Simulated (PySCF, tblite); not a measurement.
# C₂H₅Br₂FSi: geometry, infrared bands and NMR shifts

Wanted: the infrared bands and NMR shifts of C₂H₅Br₂FSi (`C[C@@H](Br)[Si@H](F)Br`), by calculation.

Programs: tblite 0.8.0 and PySCF 2.14.0, with density-fitted response routines of our own. Each step states its level of theory. These are calculated values for one molecule in the gas phase, unless marked as measured. Atoms count from 0, in the outputs and in this text.

### 1 Starting geometry

11 atoms, charge 0, multiplicity 1; geometry from: force field or distance geometry start.

Bonds of the start (Å): C0–C1 1.51, C1–Br2 1.93, C1–Si3 1.87, Si3–F4 1.69, Si3–Br5 2.26, C0–H6 1.10, C0–H7 1.12, C0–H8 1.12, C1–H9 1.11, Si3–H10 1.47.

### 2 Geometry optimisation with GFN2-xTB

Job settings and geometry (Å):

```
{"job": {"kind": "relax", "xc": "GFN2-xTB", "basis": "xTB"}, "charge": 0, "multiplicity": 1}
C     -1.185900    -0.798300     0.156800
C     -0.332500     0.241200    -0.521500
Br    -1.190000     1.969800    -0.521000
Si     1.325800     0.437800     0.325700
F      1.582800     2.078800     0.631500
Br     2.907300    -0.400500    -1.054300
H     -0.752400    -1.114300     1.118800
H     -2.194100    -0.370500     0.382400
H     -1.239300    -1.675600    -0.529300
H     -0.174000    -0.019100    -1.585900
H      1.257800    -0.346700     1.570700
```

Launch:

```bash
$ OMP_NUM_THREADS=1 python probes_run.py task.json out
```

One launch serves the whole session: the jobs run in the order shown.

What it wrote:

```text
step      E/eV     max force
  0    -586.22525    2.158
  1    -586.37809    1.297
  2    -586.45434    1.178
  3    -586.48281    0.623
  4    -586.51486    0.446
  5    -586.52649    0.393
  6    -586.55585    0.441
  7    -586.56550    0.315
  8    -586.57321    0.205
  9    -586.57753    0.208
 10    -586.58139    0.162
 11    -586.58341    0.120
 12    -586.58488    0.112
 13    -586.58642    0.138
 14    -586.58847    0.150
 15    -586.59071    0.142
 16    -586.59286    0.142
 17    -586.59498    0.124
 18    -586.59725    0.157
 19    -586.59960    0.170
 20    -586.60205    0.159
 21    -586.60489    0.166
 22    -586.60854    0.211
 23    -586.61341    0.269
 24    -586.61937    0.241
 25    -586.62609    0.220
 26    -586.63453    0.269
 27    -586.64716    0.342
 28    -586.66189    0.403
 29    -586.66520    0.766
 30    -586.66159    0.550
 31    -586.68540    0.292
 32    -586.69282    0.243
 33    -586.71017    0.490
 34    -586.72424    0.298
 35    -586.73035    0.211
 36    -586.73971    0.183
 37    -586.74297    0.202
 38    -586.75185    0.241
 39    -586.75847    0.182
 40    -586.76251    0.154
 41    -586.76451    0.124
 42    -586.76670    0.177
 43    -586.76933    0.209
 44    -586.77240    0.169
 45    -586.77485    0.120
 46    -586.77628    0.102
 47    -586.77707    0.081
 48    -586.77780    0.076
 49    -586.77872    0.108
 50    -586.77976    0.109
 51    -586.78065    0.082
 52    -586.78130    0.119
 53    -586.78193    0.117
 54    -586.78292    0.106
 55    -586.78435    0.094
 56    -586.78577    0.093
 57    -586.78697    0.083
 58    -586.78811    0.090
 59    -586.78972    0.103
 60    -586.79210    0.115
 61    -586.79489    0.135
 62    -586.79706    0.135
 63    -586.79843    0.102
 64    -586.79980    0.099
 65    -586.80170    0.109
 66    -586.80412    0.141
 67    -586.80647    0.139
 68    -586.80869    0.223
 69    -586.81188    0.187
 70    -586.81916    0.236
 71    -586.82356    0.215
 72    -586.82761    0.159
 73    -586.82964    0.150
 74    -586.83096    0.100
 75    -586.83192    0.096
 76    -586.83285    0.094
 77    -586.83371    0.079
 78    -586.83437    0.111
 79    -586.83499    0.072
 80    -586.83555    0.076
 81    -586.83603    0.039
 82    -586.83624    0.052
 83    -586.83641    0.050
 84    -586.83671    0.043
 85    -586.83700    0.047
 86    -586.83757    0.059
 87    -586.83794    0.039
 88    -586.83814    0.028
 89    -586.83820    0.019
 90    -586.83822    0.016
 91    -586.83825    0.014
 92    -586.83826    0.010
 93    -586.83827    0.009
```

Step by step: (not every step is listed)

```
step  energy from step 0 (eV)  largest force (eV/Å)
   0                   0.0000                2.1584
   1                  -0.1528                1.2971
   2                  -0.2291                1.1784
   3                  -0.2576                0.6229
   4                  -0.2896                0.4457
   5                  -0.3012                0.3927
   6                  -0.3306                0.4411
   7                  -0.3403                0.3155
   8                  -0.3480                0.2053
  16                  -0.3676                0.1417
  24                  -0.3941                0.2408
  32                  -0.4676                0.2426
  40                  -0.5373                0.1543
  48                  -0.5525                0.0758
  56                  -0.5605                0.0932
  64                  -0.5746                0.0989
  72                  -0.6024                0.1590
  80                  -0.6103                0.0755
  88                  -0.6129                0.0285
  89                  -0.6130                0.0192
  90                  -0.6130                0.0163
  91                  -0.6130                0.0145
  92                  -0.6130                0.0103
  93                  -0.6130                0.0094
```

Distances of close pairs at the start and the end, largest changes first:

```
   bond  before (Å)  after (Å)  change (Å)
 Si3–F4       1.689      1.599      -0.090
Si3–Br5       2.260      2.198      -0.062
 C1–Br2       1.930      1.991      +0.061
Si3–H10       1.473      1.441      -0.032
  C0–H7       1.118      1.089      -0.029
 C1–Si3       1.873      1.899      +0.027
  C0–H8       1.115      1.090      -0.025
  C1–H9       1.107      1.093      -0.015
```

The final coordinates are the input of the step that follows.

### 3 Vibrational analysis with GFN2-xTB

Job settings and geometry (Å):

```
{"job": {"kind": "ir", "xc": "GFN2-xTB", "basis": "xTB"}, "charge": 0, "multiplicity": 1}
C     -1.136499    -0.896840    -0.107858
C     -0.422139     0.423510    -0.318022
Br    -1.408942     1.871431     0.626754
Si     1.362316     0.486034     0.329972
F      2.066550     1.765466    -0.322019
Br     2.456211    -1.253942    -0.450041
H     -1.166564    -1.160776     0.948229
H     -2.159867    -0.846129    -0.476176
H     -0.616553    -1.688433    -0.647323
H     -0.465734     0.713665    -1.370528
H      1.496644     0.588685     1.761049
```

What it wrote:

```text
mode    cm-1     km/mol
  1      29.9      6.06
  2      82.9      7.50
  3     119.4      2.11
  4     174.9     34.28
  5     177.4     22.24
  6     234.3      3.44
  7     263.9      6.81
  8     324.9      7.92
  9     448.5     16.27
 10     527.2     37.72
 11     630.5    116.77
 12     658.6    287.91
 13     721.0    134.50
 14     852.7    185.39
 15     993.5      5.29
 16    1045.8     12.50
 17    1094.3      4.02
 18    1163.3     19.26
 19    1252.9     12.18
 20    1421.9     17.44
 21    1484.6     12.84
 22    1498.5      7.83
 23    2464.2    152.18
 24    2942.1     11.08
 25    3012.6     25.12
 26    3023.7     13.31
 27    3031.6      6.91
```

Which atoms move in the most intense modes:

```
cm⁻¹  km/mol                       atoms
 175    34.3  Si3 37 %, F4 28 %, C1 10 %
 527    37.7                     C1 68 %
 630   116.8                    H10 90 %
 659   287.9                    H10 88 %
 721   134.5           C1 45 %, Si3 29 %
 853   185.4           F4 55 %, Si3 43 %
2464   152.2                    H10 97 %
3013    25.1                     H8 89 %
```

### 4 Nuclear shieldings: PBE0/pcSseg-1

Same as in step 3 but for these lines:

```diff
@@ -1,2 +1,2 @@
-{"job": {"kind": "ir", "xc": "GFN2-xTB", "basis": "xTB"}, "charge": 0, "multiplicity": 1}
+{"job": {"kind": "nmr", "xc": "PBE0", "basis": "pcSseg-1"}, "charge": 0, "multiplicity": 1}
 C     -1.136499    -0.896840    -0.107858
```

Level: GIAO PBE0/pcSseg-1 NMR shielding, non-relativistic, gas phase.

What it wrote:

```text
coarse grid: 49096 points
cycle   1  E = -5615.4260678402  dE = -1.931e+00  |g| = 1.104e+00  |ddm| = 3.171e+00
cycle   2  E = -5615.3713994661  dE =  5.467e-02  |g| = 9.788e-01  |ddm| = 1.090e+00
cycle   3  E = -5615.4856430213  dE = -1.142e-01  |g| = 3.371e-01  |ddm| = 8.452e-01
cycle   4  E = -5615.5016029026  dE = -1.596e-02  |g| = 5.422e-02  |ddm| = 2.133e-01
cycle   5  E = -5615.5019106360  dE = -3.077e-04  |g| = 1.643e-02  |ddm| = 4.829e-02
cycle   6  E = -5615.5019769495  dE = -6.631e-05  |g| = 4.395e-03  |ddm| = 1.872e-02
cycle   7  E = -5615.5019814747  dE = -4.525e-06  |g| = 1.261e-03  |ddm| = 4.858e-03
final grid: 98960 points
cycle   8  E = -5615.5020098762  dE =  2.093e-07  |g| = 1.646e-03  |ddm| = 2.771e-03
cycle   9  E = -5615.5020092906  dE =  5.856e-07  |g| = 2.266e-03  |ddm| = 3.375e-03
cycle  10  E = -5615.5020105196  dE = -1.229e-06  |g| = 2.136e-04  |ddm| = 2.034e-03
cycle  11  E = -5615.5020105309  dE = -1.126e-08  |g| = 1.990e-05  |ddm| = 1.978e-04
cycle  12  E = -5615.5020105310  dE = -6.457e-11  |g| = 7.163e-06  |ddm| = 2.050e-05
converged SCF energy = -5615.5020105310

GIAO shielding tensors (ppm)
atom      isotropic    diamagn.    paramagn.     s11        s22        s33       span
  0 C      164.733     246.983     -82.250    142.417    166.065    185.717     43.299
  1 C      138.243     251.961    -113.718    107.666    137.210    169.853     62.187
  2 Br    2203.992    3122.423    -918.431   1648.127   1972.872   2990.978   1342.851
  3 Si     335.808     875.246    -539.438    319.093    320.924    367.408     48.315
  4 F      337.484     466.274    -128.790    303.981    335.143    373.328     69.347
  5 Br    2530.581    3125.483    -594.902   2247.257   2496.871   2847.614    600.357
  6 H       30.327      29.650       0.677     27.199     28.013     35.767      8.568
  7 H       29.811      28.880       0.931     24.557     28.277     36.599     12.042
  8 H       29.911      29.882       0.029     22.964     30.211     36.559     13.594
  9 H       27.992      30.503      -2.511     22.815     27.621     33.541     10.726
 10 H       26.180      27.538      -1.358     21.920     25.306     31.314      9.394
```

It took 52 s on 1 thread of Arm Neoverse N1, shared host; peak memory 0.99 GiB.

Shifts follow as δ = σ(reference) − σ, with reference shieldings (ppm) from runs at the same level and on the same kind of geometry: 1H TMS 31.72, 13C TMS 186.9, 29Si TMS 349.2, 19F CFCl3 170.9, 79Br HBr 2622. The references are single molecules in the gas phase, so shifts against H2O, NH3, PH3, H3PO4 or CFCl3 are not on the usual liquid scales and can be off by tens of ppm. Atoms listed in one row are averaged.

```
     atoms                                environment  σ (ppm)  δ (ppm)  δ scaled to CDCl3
        C1                 sp3 CH bonded to Br and Si    138.2     48.7               30.7
        C0                              methyl carbon    164.7     22.2               19.7
       H10   hydrogen on a silicon bonded to C, Br, F    26.18     5.54                  –
        H9  hydrogen on an sp3 CH bonded to Br and Si    27.99     3.72               3.62
H6, H7, H8                hydrogen on a methyl carbon    30.02     1.70               1.71
       Br2                        bromine bonded to C     2204      418                  –
       Br5                       bromine bonded to Si     2531       91                  –
       Si3              silicon bonded to C, Br, F, H    335.8     13.3                  –
        F4                      fluorine bonded to Si    337.5   -166.5                  –
```

The scaled column applies a straight-line fit of computed shieldings to shifts measured in CDCl3, with any fitted terms for Cl, Br or S neighbours, and one for carbons that bear F (root-mean-square error 0.16 ppm for H, 1.9 ppm for C).

Charges from the same density, by scheme (e):

```
atoms  Mulliken    IAO  Hirshfeld  ESP fit
   C0     -0.22  -0.42      -0.13    -0.35
   C1     -0.55  -0.42      -0.09    -0.36
  Br2     -0.14  -0.07      -0.03    -0.06
  Si3      1.12   1.16       0.40     0.34
   F4     -0.40  -0.52      -0.19    -0.21
  Br5     -0.35  -0.25      -0.08    -0.09
```

Mayer bond orders: C0–C1 1.01, C1–Br2 0.98, C1–Si3 0.82, Si3–F4 0.97, Si3–Br5 0.94.

### 5 What came out

```
                                                              quantity                 value
                             strongest single infrared mode (GFN2-xTB)  659 cm⁻¹, 288 km/mol
                                          zero-point energy (GFN2-xTB)         42.4 kcal/mol
                                13C shifts against TMS (PBE0/pcSseg-1)        48.7, 22.2 ppm
1H shifts against TMS (PBE0/pcSseg-1, means over atoms taken as alike)  5.54, 3.72, 1.70 ppm
                               79Br shifts against HBr (PBE0/pcSseg-1)           418, 91 ppm
                               29Si shifts against TMS (PBE0/pcSseg-1)              13.3 ppm
                              19F shifts against CFCl3 (PBE0/pcSseg-1)            -166.5 ppm
```

**Reading.** Relaxing lowered the energy by 0.613 eV in 93 steps; the close pair that moved most is Si3–F4, from 1.689 to 1.599 Å. No mode is imaginary among the 27: a minimum at this level. The strongest single mode, at 659 cm⁻¹, moves mainly H10. Unscaled tight-binding wavenumbers are off by several per cent, some by more. Its intensities can rank the bands wrongly. C1 stands next to heavy halogen, whose spin-orbit shielding this run leaves out, so the computed shift lies too far downfield, most of all for carbon beside Br or I. At PBE0/pcSseg-1: The largest span, 1343 ppm, is at Br2, where the paramagnetic term is -918 ppm. Spin-orbit coupling is left out, which matters for shieldings and couplings at and beside the heavy atoms.
